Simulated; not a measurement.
Turn this script for the DFT code, driven from Python into the input file that the command-line program reads.

`energy_ch7clsi3.py`:
```python
# -*- coding: utf-8 -*-
import dft as az

BASIS_SET = "def2-SVP"
FUNCTIONAL = "PBE0"
VDW = "d4"

GEOMETRY = """
C    -0.92690   -0.99610    1.39530
Si    0.47590   -0.42690    0.44930
Cl    2.21760   -1.16110    1.07970
Si    0.56350    1.66710   -0.35650
Si    0.24780   -0.15160   -1.76750
H    -1.09690   -2.02370    1.36430
H    -0.88320   -0.65640    2.44080
H    -1.86780   -0.50720    0.98890
H    -0.74870    2.48060   -0.15440
H     1.79170    2.36700   -0.48450
H    -1.13340   -0.27570   -2.30080
H     1.43740   -0.37140   -2.62060
"""

molecule = az.Crystal.molecule()
for line in GEOMETRY.strip().splitlines():
    symbol, *xyz = line.split()
    molecule = molecule.atom(symbol, [float(v) for v in xyz])

setup = molecule.calculation().basis(gaussian=BASIS_SET).functional(FUNCTIONAL, dispersion=VDW)
trace = []
res = setup.session().plan().execute(on_event=trace.append)
summary = res.report
for event in trace:
    if event["event"] == "mean_field_evaluation" and event["data"]["evaluation"] <= 25:
        print("pass {evaluation:3d}  E = {energy_ev:.6f} eV  gradient {gradient_ev:.1e}".format(**event["data"]))

for key in ("converged", "free_energy_ev", "reference_energy_ev", "n_frozen", "n_occupied", "n_virtual"):
    print(f"{key:22s} {summary[key]}")
```

Output of `python energy_ch7clsi3.py`:
```text
pass   1  E = -37275.021425 eV  gradient 4.1e+01
pass   2  E = -37273.874682 eV  gradient 4.4e+01
pass   3  E = -37279.050687 eV  gradient 4.4e+00
pass   4  E = -37279.107352 eV  gradient 1.6e+00
pass   5  E = -37279.115430 eV  gradient 2.8e-01
pass   6  E = -37279.115459 eV  gradient 2.8e-01
pass   7  E = -37279.188991 eV  gradient 4.4e-01
pass   8  E = -37279.189659 eV  gradient 1.5e-01
pass   9  E = -37279.189722 eV  gradient 6.5e-02
pass  10  E = -37279.189736 eV  gradient 9.5e-03
pass  11  E = -37279.189738 eV  gradient 1.0e-02
pass  12  E = -37279.189738 eV  gradient 2.3e-03
pass  13  E = -37279.189738 eV  gradient 4.8e-04
pass  14  E = -37279.189738 eV  gradient 1.1e-04
pass  15  E = -37279.189738 eV  gradient 1.2e-04
pass  16  E = -37279.189738 eV  gradient 4.2e-05
pass  17  E = -37279.189738 eV  gradient 4.1e-05
converged              True
free_energy_ev         -37279.51831768588
reference_energy_ev    -37279.18976821131
n_frozen               0
n_occupied             [36, 36]
n_virtual              [85, 85]
```

`input.yaml`:
```yaml
crystal:
  periodic: [false, false, false]
  atoms:
    - { symbol: C, position_ang: [-0.9269, -0.9961, 1.3953] }
    - { symbol: Si, position_ang: [0.4759, -0.4269, 0.4493] }
    - { symbol: Cl, position_ang: [2.2176, -1.1611, 1.0797] }
    - { symbol: Si, position_ang: [0.5635, 1.6671, -0.3565] }
    - { symbol: Si, position_ang: [0.2478, -0.1516, -1.7675] }
    - { symbol: H, position_ang: [-1.0969, -2.0237, 1.3643] }
    - { symbol: H, position_ang: [-0.8832, -0.6564, 2.4408] }
    - { symbol: H, position_ang: [-1.8678, -0.5072, 0.9889] }
    - { symbol: H, position_ang: [-0.7487, 2.4806, -0.1544] }
    - { symbol: H, position_ang: [1.7917, 2.367, -0.4845] }
    - { symbol: H, position_ang: [-1.1334, -0.2757, -2.3008] }
    - { symbol: H, position_ang: [1.4374, -0.3714, -2.6206] }
basis:
  gaussian: { orbitals: def2-SVP }
hamiltonian:
  xc: pbe0
  dispersion: d4
```

On the command line:
```console
$ dft run input.yaml --threads 1 --pin off --max-ram 4096MiB --backend cpu --events-out ev --progress --plain --runs-dir out
Engine: dft, aarch64-unknown-linux-gnu
Functional definition: PBE0
  parameter a = 0.25
  parameter kappa = 0.804
  parameter beta = 0.06672455060314922
  exchange = (1 - a)*pbe_x(kappa = kappa, mu = beta*pi^2/3) + a*exact_x
  correlation = pbe_c(beta = beta)
1166 factors; integrals over basis functions are off by at most 1.3e-3 eV
mean field evaluation 1: about -37275.0214 eV, gradient 4.1e1 eV
mean field evaluation 2: about -37273.8747 eV, gradient 4.4e1 eV
mean field evaluation 4: about -37279.1074 eV, gradient 1.6e0 eV
mean field evaluation 8: about -37279.1897 eV, gradient 1.5e-1 eV
mean field evaluation 16: about -37279.1897 eV, gradient 4.2e-5 eV
mean field -37279.18973819 eV, -1369.9849541360 hartree, gradient 4.1e-5 eV, S^2 0.000000; 0 other end points of the search recorded, 0 dependent functions left out
reference -37279.18976821 eV, -1369.9849552394 hartree; 36, 36 occupied and 85, 85 virtual orbitals, 1166 factors
Total energy: -37279.51831769 eV, -1369.9970292099 hartree
```

What to keep in mind:
- Total energies depend on the basis set; only differences at equal settings carry meaning.
- The geometry is a force-field or estimated start, not a minimum of this method, and the basis set is short of its limit.
- Total less reference energy is the dispersion correction.
- Early passes use coarser integrals and grids, so their energies can't be compared with the last.
- The whole script took 5.3 s on 1 thread of Arm Neoverse V2 (shared host), peak memory 0.33 GiB.

(A comment or docstring line of the script was reworded after the run, the code is as it ran; lines on the test bed's own set-up are left out of the output.)
